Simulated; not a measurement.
# Ba¹⁰⁺ in [Ar] 3d10 4p6 4d10 5s2: an all-electron calculation

Aim: the levels, the sizes of the orbitals and the parts of the energy of the barium ion Ba10+.

The numbers are computed with a radial shooting solver on a logarithmic mesh, Libxc functionals (Dirac Kohn-Sham, PBE, spin-unpolarised, spherical densities, finite nucleus), except any that are marked as measured or tabulated.

### Step 1. What is computed

```
element            : barium (Z = 56)
charge             : +10
electrons          : 46
configuration      : [Ar] 3d10 4p6 4d10 5s2
nuclear rms radius : 4.8378 fm
```

The outer shells:

Ba¹⁰⁺
```
[Ar] core
3d [↑↓][↑↓][↑↓][↑↓][↑↓]
4p [↑↓][↑↓][↑↓]
4d [↑↓][↑↓][↑↓][↑↓][↑↓]
5s [↑↓]
```

In the logs a row gives level, spin channel, occupation and eigenvalue; Etot, Ekin, Encl (electron-nucleus), Eh (Hartree) and Exc are energies, all in hartree; err is the last residual, it the number of iterations.

### Step 2. The run

The run's settings:

```text
Z 56
configuration [Ar] 3d10 4p6 4d10 5s2 4s0 5p0 4f0 5d0
relativity Dirac
functional pbe,pbe
spin unpolarised
j_filling average
nucleus finite rms 4.8378 fm
c 137.035999084
```

Launch:

```sh
$ python run_ks.py task.json out
```

All runs below come from this command, one after another.

Output:

```text
1s1/2   1   2.0000       -1374.79492421
2s1/2   1   2.0000        -222.70114839
2p1/2   1   2.0000        -210.18904555
2p3/2   1   4.0000        -196.15065316
3s1/2   1   2.0000         -52.03891891
3p1/2   1   2.0000         -46.78414895
3p3/2   1   4.0000         -44.06288169
3d3/2   1   4.0000         -34.84337045
3d5/2   1   6.0000         -34.26255067
4p1/2   1   2.0000         -12.99464112
4p3/2   1   4.0000         -12.39338965
4d3/2   1   4.0000          -9.18296200
4d5/2   1   6.0000          -9.07418306
5s1/2   1   2.0000          -5.98636904
4s1/2   1   0.0000         -14.93741218
5p1/2   1   0.0000          -5.31419786
5p3/2   1   0.0000          -5.16359040
4f5/2   1   0.0000          -5.40698019
4f7/2   1   0.0000          -5.39218080
5d3/2   1   0.0000          -4.09677975
5d5/2   1   0.0000          -4.07014377
Etot -8095.971833122265
Ekin 8641.39578049441
Encl -19402.55642917633
Eh 2857.051071272879
Exc -191.86225571322393
err 6.390286454684195e-09
it 14
```

Residual by iteration: 2.9e+01, 1.6e+01, 6.8e-01, 4.9e-01, 6.5e-02, 8.5e-03, 1.6e-03, 1.9e-05, 8.4e-06, 4.0e-06, 2.4e-07, 1.3e-08, 6.4e-09, 6.4e-09.

### Step 3. Orbitals and density

Radial moments (bohr):

| level | occupation | energy (eV) | <r> | outermost maximum (interpolated) | 90 % within | nodes |
| --- | --- | --- | --- | --- | --- | --- |
| 1s1/2 | 2 | -37410 | 0.02558 | 0.0164 | 0.0461 | 0 |
| 2s1/2 | 2 | -6060.0 | 0.1093 | 0.0930 | 0.170 | 1 |
| 2p1/2 | 2 | -5719.5 | 0.09191 | 0.0711 | 0.151 | 0 |
| 2p3/2 | 4 | -5337.5 | 0.09790 | 0.0761 | 0.159 | 0 |
| 3s1/2 | 2 | -1416.1 | 0.2912 | 0.266 | 0.428 | 2 |
| 3p1/2 | 2 | -1273.1 | 0.2811 | 0.253 | 0.422 | 1 |
| 3p3/2 | 4 | -1199.0 | 0.2929 | 0.264 | 0.439 | 1 |
| 3d3/2 | 4 | -948.14 | 0.2637 | 0.213 | 0.413 | 0 |
| 3d5/2 | 6 | -932.33 | 0.2675 | 0.216 | 0.418 | 0 |
| 4s1/2 | 0 | -406.47 | 0.6613 | 0.620 | 0.947 | 3 |
| 4p1/2 | 2 | -353.60 | 0.6795 | 0.630 | 0.984 | 2 |
| 4p3/2 | 4 | -337.24 | 0.7039 | 0.653 | 1.02 | 2 |
| 4d3/2 | 4 | -249.88 | 0.7501 | 0.673 | 1.12 | 1 |
| 4d5/2 | 6 | -246.92 | 0.7580 | 0.680 | 1.13 | 1 |
| 5s1/2 | 2 | -162.90 | 1.373 | 1.32 | 1.93 | 4 |
| 4f5/2 | 0 | -147.13 | 0.8695 | 0.689 | 1.37 | 0 |
| 4f7/2 | 0 | -146.73 | 0.8729 | 0.692 | 1.37 | 0 |
| 5p1/2 | 0 | -144.61 | 1.455 | 1.39 | 2.05 | 3 |
| 5p3/2 | 0 | -140.51 | 1.496 | 1.44 | 2.10 | 3 |
| 5d3/2 | 0 | -111.48 | 1.690 | 1.62 | 2.40 | 2 |
| 5d5/2 | 0 | -110.75 | 1.702 | 1.63 | 2.41 | 2 |

The radial density on a logarithmic grid:

| r (bohr) | 4πr²ρ (e/bohr) |
| --- | --- |
| 0.00103 | 2.549 |
| 0.00154 | 5.001 |
| 0.00231 | 9.658 |
| 0.00344 | 17.65 |
| 0.00514 | 30.30 |
| 0.00773 | 47.83 |
| 0.0115 | 65.35 |
| 0.0172 | 74.30 |
| 0.0259 | 69.42 |
| 0.0386 | 65.80 |
| 0.0580 | 83.80 |
| 0.0865 | 94.03 |
| 0.129 | 72.82 |
| 0.194 | 77.59 |
| 0.290 | 66.00 |
| 0.436 | 27.99 |
| 0.650 | 29.83 |
| 0.969 | 14.17 |
| 1.46 | 3.185 |
| 2.17 | 0.3239 |

Radial Coulomb (F) and exchange (G) integrals, eV:

| integral | shells | value |
| --- | --- | --- |
| F0 | 5s1/2, 5s1/2 | 17.761 |
| F0 | 5s1/2, 4d5/2 | 21.265 |
| G2 | 5s1/2, 4d5/2 | 2.626 |
| F0 | 5s1/2, 4d3/2 | 21.307 |
| G2 | 5s1/2, 4d3/2 | 2.565 |
| F0 | 5s1/2, 4p3/2 | 21.547 |
| G1 | 5s1/2, 4p3/2 | 1.949 |
| F0 | 5s1/2, 4s1/2 | 21.769 |
| G0 | 5s1/2, 4s1/2 | 1.378 |
| F0 | 4d5/2, 4d5/2 | 32.277 |

X-ray form factor f at sin θ/λ (1/Å): 0.05: 45.71, 0.15: 43.56, 0.25: 39.92, 0.4: 33.62, 0.6: 26.45, 1: 18.31, 1.5: 13.14.

### Step 4. Summary of results

```
                        quantity                   value
                    total energy      -8095.9718 hartree
exchange-correlation share of it                  2.37 %
                            −T/E                  1.0674
          highest occupied level       5s1/2, -162.90 eV
    most extended occupied level  5s1/2, <r> = 1.37 bohr
 radius at density 0.001 e/bohr³               2.52 bohr
    maxima of the radial density                       4
```

**Reading.** 5 principal shells are occupied and 4 maxima appear in the radial density; where shells overlap, one shows as a shoulder or not at all. −T/E is 1.067: with relativity the kinetic term as defined here no longer equals −E. This is not the tabulated ground configuration, so its levels and sizes aren't those of the ground state, and no measured value stands beside it.

Cost: the run behind this needed 0.16 s on one thread (processor not recorded).
